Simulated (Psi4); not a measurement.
**HfN4H8 (SMILES N[Hf](N)(N)N) at wB97M-V/def2-SVP (core potential)**

What is the vertical ionisation energy of HfN4H8 at wB97M-V/def2-SVP (core potential)? 

The results are computed with Psi4 1.11.

## (1) The system as given

HfN4H8: 13 atoms, total charge 0, spin state singlet. As SMILES, `N[Hf](N)(N)N`. The shape is that of a PBE0-D4/def2-TZVP optimisation. This is one conformer, not always the lowest.

Bond lengths: N1–Hf2 2.048 Å, Hf2–N3 2.048 Å, Hf2–N4 2.048 Å, Hf2–N5 2.048 Å, N1–H6 1.010 Å, N1–H7 1.011 Å, N3–H8 1.011 Å, N3–H9 1.010 Å, N4–H10 1.010 Å, N4–H11 1.011 Å, N5–H12 1.010 Å, N5–H13 1.011 Å. Some angles: N1–Hf2–N3 108.5°, N1–Hf2–N4 109.9°, N1–Hf2–N5 109.9°, N3–Hf2–N4 110.0°, N3–Hf2–N5 110.0°, N4–Hf2–N5 108.5°, Hf2–N1–H6 127.0°, Hf2–N1–H7 124.3°, Hf2–N3–H8 124.3°, Hf2–N3–H9 127.0°.

## (2) The energy at wB97M-V/def2-SVP (core potential)

File run.py:

```python
import psi4

psi4.set_memory(2200000000)
psi4.set_num_threads(1)
psi4.set_output_file('h8hfn4.out', False)

molecule = psi4.geometry("""
0 1
N     -1.892290     0.539860    -0.567300
Hf     0.000170    -0.000190     0.000180
N     -0.092830    -1.827950     0.920030
N      1.218200    -0.104950    -1.643110
N      0.766900     1.394050     1.289870
H     -2.332080     1.439560    -0.439190
H     -2.571790    -0.096310    -0.961490
H     -0.819050    -2.103730     1.566890
H      0.512350    -2.620290     0.761180
H      0.933270    -0.115740    -2.611560
H      2.228090    -0.081500    -1.605960
H      0.882860     1.300200     2.288380
H      1.166170     2.276990     1.002090
symmetry c1
""")

options = {'basis': 'def2-SVP', 'puream': True, 'e_convergence': 1e-09, 'd_convergence': 1e-08, 'scf_type': 'pk', 'dft_radial_points': 99, 'dft_spherical_points': 590}
psi4.set_options(options)

E = psi4.energy("wb97m-v", molecule=molecule)
print(f'wb97m-v energy: {E:.10f} Eh')
for k, v in sorted(psi4.core.scalar_variables().items()):
    print(f'{k:45s} {v:18.10f}')
```

The run is started by

```sh
$ python run.py
```

h8hfn4.out:

```text
[...]
    !!!  WARNING: ECP capability is in beta. Please check occupations closely.  !!!
[...]
  Running in c1 symmetry.
[...]
  Nuclear repulsion =  208.064739135954852
[...]
  Multiplicity = 1
[...]
  Nalpha       = 24
  Nbeta        = 24
[...]
    Number of basis functions: 128
[...]
   @RKS iter   1:  -270.90731982880146   -8.62607e-01   9.89904e-03 ADIIS/DIIS
[...]
   @RKS iter  13:  -271.64127697445451   -1.30740e-12   3.42618e-09 DIIS
[...]
    Orbital Energies [Eh]
    ---------------------
    Doubly Occupied:
       1A    -14.463581     2A    -14.463530     3A    -14.463508
       4A    -14.463491     5A     -2.563088     6A     -1.400396
       7A     -1.400370     8A     -1.400366     9A     -0.910376
      10A     -0.898788    11A     -0.898779    12A     -0.898502
      13A     -0.558114    14A     -0.554994    15A     -0.551212
      16A     -0.551198    17A     -0.475901    18A     -0.444974
      19A     -0.444280    20A     -0.444254    21A     -0.356723
      22A     -0.340001    23A     -0.327770    24A     -0.327717
[...]
  @RKS Final Energy:  -271.64127697445451
   => Energetics <=
    Nuclear Repulsion Energy =            208.0647391359548521
    One-Electron Energy =                -796.7914679261259607
    Two-Electron Energy =                 341.9878498507422364
    DFT Exchange-Correlation Energy =     -25.0874999304822666
    Empirical Dispersion Energy =           0.0000000000000000
    VV10 Nonlocal Energy =                  0.1851018954567107
    Total Energy =                       -271.6412769744545130
[...]
 Multipole Moments:
 ------------------------------------------------------------------------------------
     Multipole            Electronic (a.u.)      Nuclear  (a.u.)        Total (a.u.)
 ------------------------------------------------------------------------------------
 L = 1.  Multiply by 2.5417464519 to convert [e a0] to [Debye]
 Dipole X            :          0.0085671           -0.0079493            0.0006178
 Dipole Y            :         -0.0177658            0.0152611           -0.0025046
 Dipole Z            :          0.0130021           -0.0115348            0.0014673
 Magnitude           :                                                    0.0029678
[...]
```

The script printed:

```text
wb97m-v energy: -271.6412769745 Eh
CURRENT ENERGY                                   -271.6412769745
CURRENT REFERENCE ENERGY                         -271.6412769745
DD SOLVATION ENERGY                                 0.0000000000
DFT FUNCTIONAL TOTAL ENERGY                      -271.6412769745
DFT TOTAL ENERGY                                 -271.6412769745
DFT VV10 ENERGY                                     0.1851018955
DFT XC ENERGY                                     -25.0874999305
GRID ELECTRONS ALPHA                               24.0000001158
GRID ELECTRONS BETA                                24.0000001158
GRID ELECTRONS TOTAL                               48.0000002316
NUCLEAR REPULSION ENERGY                          208.0647391360
ONE-ELECTRON ENERGY                              -796.7914679261
PCM POLARIZATION ENERGY                             0.0000000000
PE ENERGY                                           0.0000000000
SCF ITERATION ENERGY                             -271.6412769745
SCF ITERATIONS                                     13.0000000000
SCF TOTAL ENERGY                                 -271.6412769745
TWO-ELECTRON ENERGY                               341.9878498507
XC GRID RADIAL POINTS                              99.0000000000
XC GRID SPHERICAL POINTS                          590.0000000000
XC GRID TOTAL POINTS                           720946.0000000000
```

It took 4.7 min on 1 thread of Intel Xeon 6975P-C (Granite Rapids), shared host; peak memory 1.2 GiB.

## (3) The doublet cation at the same level

File job.inp:

```
memory 2200 mb

molecule mol {
  1 2
  N     -1.892290     0.539860    -0.567300
  Hf     0.000170    -0.000190     0.000180
  N     -0.092830    -1.827950     0.920030
  N      1.218200    -0.104950    -1.643110
  N      0.766900     1.394050     1.289870
  H     -2.332080     1.439560    -0.439190
  H     -2.571790    -0.096310    -0.961490
  H     -0.819050    -2.103730     1.566890
  H      0.512350    -2.620290     0.761180
  H      0.933270    -0.115740    -2.611560
  H      2.228090    -0.081500    -1.605960
  H      0.882860     1.300200     2.288380
  H      1.166170     2.276990     1.002090
  units angstrom
  symmetry c1
  no_reorient
  no_com
}

set {
  reference uks
  puream true
  e_convergence 1e-09
  d_convergence 1e-08
  scf_type pk
  dft_radial_points 99
  dft_spherical_points 590
  maxiter 100
}

energy('wb97m-v/def2-SVP')
print_variables()
```

The run is started by

```sh
$ psi4 -i job.inp -o job.out -n 1
```

job.out:

```text
[...]
    !!!  WARNING: ECP capability is in beta. Please check occupations closely.  !!!
[...]
  Running in c1 symmetry.
[...]
  Nuclear repulsion =  208.064739135954824
[...]
  Multiplicity = 2
[...]
  Nalpha       = 24
  Nbeta        = 23
[...]
    Number of basis functions: 128
[...]
   @UKS iter   1:  -270.78050998097649   -6.14892e-01   8.26214e-03 DIIS/ADIIS
[...]
   @UKS iter  28:  -271.31524027563341   -4.48495e-11   8.75349e-09 DIIS
[...]
   @S^2 Observed:                7.810506332E-01
[...]
    Orbital Energies [Eh]
    ---------------------
    Alpha Occupied:
       1A    -14.735886     2A    -14.734649     3A    -14.632458
       4A    -14.632367     5A     -2.763582     6A     -1.605464
       7A     -1.601201     8A     -1.598032     9A     -1.165469
      10A     -1.159353    11A     -1.067829    12A     -1.062278
      13A     -0.803369    14A     -0.798231    15A     -0.719883
      16A     -0.714587    17A     -0.713175    18A     -0.694281
      19A     -0.634219    20A     -0.622757    21A     -0.617088
      22A     -0.600516    23A     -0.516420    24A     -0.493620
    Alpha Virtual:
      25A     -0.112394    26A     -0.095808    27A     -0.079711
[...]
  @UKS Final Energy:  -271.31524027563341
   => Energetics <=
    Nuclear Repulsion Energy =            208.0647391359548237
    One-Electron Energy =                -786.8988323494758106
    Two-Electron Energy =                 332.2690459660568081
    DFT Exchange-Correlation Energy =     -24.9329775722803255
    Empirical Dispersion Energy =           0.0000000000000000
    VV10 Nonlocal Energy =                  0.1827845441111019
    Total Energy =                       -271.3152402756334141
  UHF NO Occupations:
  HONO-2 :   22  A 1.9998190
  HONO-1 :   23  A 1.9853376
[...]
 Multipole Moments:
 ------------------------------------------------------------------------------------
     Multipole            Electronic (a.u.)      Nuclear  (a.u.)        Total (a.u.)
 ------------------------------------------------------------------------------------
 L = 1.  Multiply by 2.5417464519 to convert [e a0] to [Debye]
 Dipole X            :          1.1139201            0.0032503            1.1171704
 Dipole Y            :          0.7231325            0.0075022            0.7306347
 Dipole Z            :         -0.1865761           -0.0020220           -0.1885981
 Magnitude           :                                                    1.3481343
[...]
```

Wall time 10 min (1 thread of Intel Xeon 6975P-C (Granite Rapids), shared host); peak memory 1.2 GiB.

## (4) Outcome

Level: wB97M-V/def2-SVP (core potential).

```
                                          quantity          value
                      singlet HfN4H8: total energy  -271.64128 Eh
                     singlet HfN4H8: dipole moment         0.01 D
                       singlet HfN4H8: HOMO energy       -8.92 eV
                       singlet HfN4H8: LUMO energy        1.61 eV
                     singlet HfN4H8: HOMO–LUMO gap       10.53 eV
                      doublet cation: total energy  -271.31524 Eh
doublet cation: HOMO energy (highest over α and β)      -13.41 eV
 doublet cation: LUMO energy (lowest over α and β)       -8.83 eV
                              doublet cation: ⟨S²⟩          0.781
vertical ionisation energy (to the doublet cation)       8.872 eV
```

The vertical ionisation energy comes to 8.87 eV (856 kJ/mol). −ε(HOMO) before ionisation, 8.92 eV, is 0.05 eV above this ionisation energy.
